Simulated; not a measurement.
# KMgF3: one candidate structure, part 3 of 3

Aim: relax KMgF3 from this start, random cell without symmetry, and see where it ends.

DFT PBE, scalar-relativistic, plane waves, PAW.

## 4. A run with other settings

The input, input.yaml:

```yaml
crystal:
  lattice:
    - [1.61867885, -0.00160083, -0.00771626]
    - [-0.80692373, 2.55142479, -0.00691436]
    - [-0.79460242, -0.69844914, 3.04430299]
  atoms:
    - { symbol: K, position: [0.9581087767, 0.7415841852, 0.0061631046] }
    - { symbol: Mg, position: [0.455493806, 0.3104634192, 0.4322988119] }
    - { symbol: F, position: [0.3302867292, 0.3669716613, 0.125119083] }
    - { symbol: F, position: [0.7855042875, 0.0292302798, 0.3735275955] }
    - { symbol: F, position: [0.1574255983, 0.5318165935, 0.6149560708] }
basis:
  ecutwfc: 420
kpoints:
  mp_grid: { grid: [8, 6, 4] }
hamiltonian:
  xc: pbe
scf:
  occupations: { method: gaussian, width: 0.02 }
  max_iter: 50
output:
  forces: true
  eigenvalues: true
  stress: true
```

The run is started by

```bash
$ dft run input.yaml --threads 1 --pin off --max-ram 2560MiB --backend cpu --events-out ev --progress --plain --runs-dir out
```

Output:

```text
Warning: RAYON_NUM_THREADS=1 ignored (pool sized by the plan → 1); use --threads N
Engine: dft, aarch64-unknown-linux-gnu
Pseudopotentials: kind: paw
Pseudopotential: K, paw, valence charge 9, recommended cutoff 420 eV (normal), K.paw
Pseudopotential: Mg, paw, valence charge 10, recommended cutoff 420 eV (normal), Mg.paw
Pseudopotential: F, paw, valence charge 7, recommended cutoff 420 eV (normal), F.paw
Functional definition: PBE
  parameter kappa = 0.804
  parameter beta = 0.06672455060314922
  exchange = pbe_x(kappa = kappa, mu = beta*pi^2/3)
  correlation = pbe_c(beta = beta)
Crystal: 5 atoms, lattice volume = 12.541 Å³
Basis set: ecut = 420 eV, 247 PW (Γ), exchange–correlation on 24×36×48 points (8 copies of the dense FFT grid, shifted against one another)
Bands: 25, of which v1, the nominal top of the filled ones, is band 20 counted from 1 (19 counted from 0)
Symmetry: 1 space group operations
Space group: P1 (ITA 1), of the structure as read, at distance tolerance 2.3e-5 Å
k-points: 100 of 192 (time reversal used)
Non-local potential: K, projectors of the file, l = 0: 3, l = 1: 2, l = 2: 2
Non-local potential: Mg, projectors of the file, l = 0: 3, l = 1: 2, l = 2: 1
Non-local potential: F, projectors of the file, l = 0: 2, l = 1: 2, l = 2: 1
PAW form: soft (Blöchl's): semilocal exchange-correlation on the pseudo side does not see the compensation charge
PAW one-centre angular grid: K, 110 points (default); XC on 64 Gauss nodes
PAW one-centre angular grid: Mg, 110 points (default); XC on 64 Gauss nodes
PAW one-centre angular grid: F, 110 points (default); XC on 64 Gauss nodes
Initial density: superposition of atomic densities (neutral atoms: chi_scale 0, normalization atom), corrected by the library's trained network
Initial wavefunctions: pseudopotential atomic-orbital guess
Functional: x = pbe(κ = 0.804, μ = 0.2195149727645171), c = pbe(β = 0.06672455060314922)
SCF iter   1: F=—  HF=-5708.948100 eV  |F-HF|=—  |Δ(HF+E_count)|=         —  Δρ=1.12e0  dr2=8.11e1  ethr=1.77e-3  ⟨swp⟩=16.6  Hψ=24699  notcnv=0
preconditioner: auto → LDOS  [insulator: Δε(μ)=0.040 eV  Ē_g=34.095 eV  σ=0.020 eV  W_gap=0.56  n_scr=6 (ndim 8)  ℏωp=64.6 eV  f_vac=0.048  D(μ)=0.80/eV (n_scr^D=6)  ε∞_Penn≈4.6  β→1.0]
SCF iter   2: F=—  HF=-5689.649629 eV  |F-HF|=—  |Δ(HF+E_count)|=    1.93e1  Δρ=4.35e-1  dr2=1.36e1  ethr=1.77e-3  ⟨swp⟩=9.2  Hψ=13260  notcnv=0  defer=136
SCF iter   3: F=—  HF=-5686.316041 eV  |F-HF|=—  |Δ(HF+E_count)|=    3.33e0  Δρ=2.16e-1  dr2=4.86e0  ethr=1.77e-3  ⟨swp⟩=8.8  Hψ=11091  notcnv=0  defer=122
SCF iter   4: F=—  HF=-5684.718042 eV  |F-HF|=—  |Δ(HF+E_count)|=    1.60e0  Δρ=7.41e-2  dr2=4.52e-1  ethr=1.77e-3  ⟨swp⟩=7.5  Hψ=8467  notcnv=0  defer=111
SCF iter   5: F=—  HF=-5684.562321 eV  |F-HF|=—  |Δ(HF+E_count)|=   1.56e-1  Δρ=2.13e-2  dr2=3.61e-2  ethr=1.13e-3  ⟨swp⟩=5.5  Hψ=5981  notcnv=0  defer=117
SCF iter   6: F=—  HF=-5684.555372 eV  |F-HF|=—  |Δ(HF+E_count)|=   6.95e-3  Δρ=5.27e-3  dr2=1.49e-3  ethr=9.02e-5  ⟨swp⟩=6.0  Hψ=6649  notcnv=0  defer=111
SCF iter   7: F=—  HF=-5684.555612 eV  |F-HF|=—  |Δ(HF+E_count)|=   2.40e-4  Δρ=1.55e-3  dr2=1.61e-4  ethr=3.72e-6  ⟨swp⟩=4.7  Hψ=6475  notcnv=0  defer=101
SCF iter   8: F=—  HF=-5684.555588 eV  |F-HF|=—  |Δ(HF+E_count)|=   2.41e-5  Δρ=4.11e-4  dr2=1.12e-5  ethr=4.04e-7  ⟨swp⟩=3.9  Hψ=5354  notcnv=0  defer=98
SCF iter   9: F=—  HF=-5684.555925 eV  |F-HF|=—  |Δ(HF+E_count)|=   3.36e-4  Δρ=1.15e-4  dr2=4.48e-7  ethr=2.80e-8  ⟨swp⟩=4.7  Hψ=6317  notcnv=0  defer=97
SCF iter  10: F=-5684.555925 eV  HF=-5684.555925 eV  |F-HF|=1.08e-8  |Δ(HF+E_count)|=   3.97e-7  Δρ=1.89e-5  dr2=1.88e-8  ethr=2.50e-10  ⟨swp⟩=25.8  Hψ=27679  notcnv=0
Error: refused after 10 iterations: one_centre_occupation = 1.03e1 (threshold 2.00e0); read on the Mg atom at site 1 (counted from 0), in its partial waves of l = 2. The loop had accepted its state. The figure is how many electrons the atom's PAW partial-wave expansion lays in one spin orbital inside its sphere. Of a state that the partial waves describe, at an atom whose sphere does not reach far into another's, it is at most what a level can hold: about one, and more with the corrected tetrahedra; the threshold leaves room over one. Most likely the run has filled a ghost state, a level that the dataset's projectors bind and the atom lacks (a dataset that is sound under one functional can have one under another), or spheres, of atoms or of an atom and its images, overlap so deeply that the expansion counts electrons twice. The SCF's residuals do not see that, and the energy, the forces and the levels can be wrong by many eV: no result is given. To try: another dataset for the element (`hamiltonian.pseudopotentials`: `source: dft` if the run read another table, another `kind`, or another file under `paw`); where atoms stand so close that spheres overlap deeply, one of a smaller sphere or a norm-conserving one, and a check of the cell and the positions; where they do not, in a run that starts from atoms and not from what this one saved, a damped mixing, which may end on a state that leaves the ghost empty: `scf.mixing.preconditioner: none` with `scf.mixing.beta` at its default or smaller; at another step of the mixing, smaller or larger, or under a restart policy an SCF can converge to a state of higher free energy: the input reference at `scf.mixing.restart` says how to compare two converged runs, both of this deck on this dataset (the refused run is not one); this check reads filled levels alone, so hold a damped run's empty levels and gap against another dataset's. If no spheres overlap deeply and the dataset is of this program's library, report it, with the deck
```

It took 7.5 s on 1 thread of Arm Neoverse V2, shared host; peak memory 0.28 GiB.

## 5. What went wrong

The SCF settled after 10 cycles, but the program rejected the state: the PAW expansion on Mg puts 10.3 electrons into one spin orbital, where Pauli's rule allows one and the program refuses over 2. Such a state lies outside what the potentials can describe, so there is no result.

A unit slip has squeezed all distances to about half. The shortest distance in the input is 1.00 Å, between atoms 2 (Mg) and 3 (F).

Remedy: give the lengths in the unit that the input reads.

## 6. Results

What follows sums up all 3 parts. Changes of volume or cell count from the first structure of part 1.

Formation energies count from the elements, computed with the same settings in runs not shown here.

| quantity | value |
| --- | --- |
| cell (conventional) | a = 9.640 Å, b = 3.059 Å, c = 6.710 Å, α = 90.00°, β = 121.19°, γ = 90.00° |
| space group | Cm (No. 8) |
| volume | 16.93 Å³/atom |
| gap on the mesh | 5.47 eV |
| formation energy from the elements | -3.078 eV/atom |

**Reading.** The structure ended in another space group than at the start: P1 to Cm. With -3.08 eV/atom it lies under the elements, which doesn't yet make it stable against other compounds of them.

These are semilocal Kohn-Sham gaps, which aren't the measured quantity. Such gaps usually fall short of the measured ones.
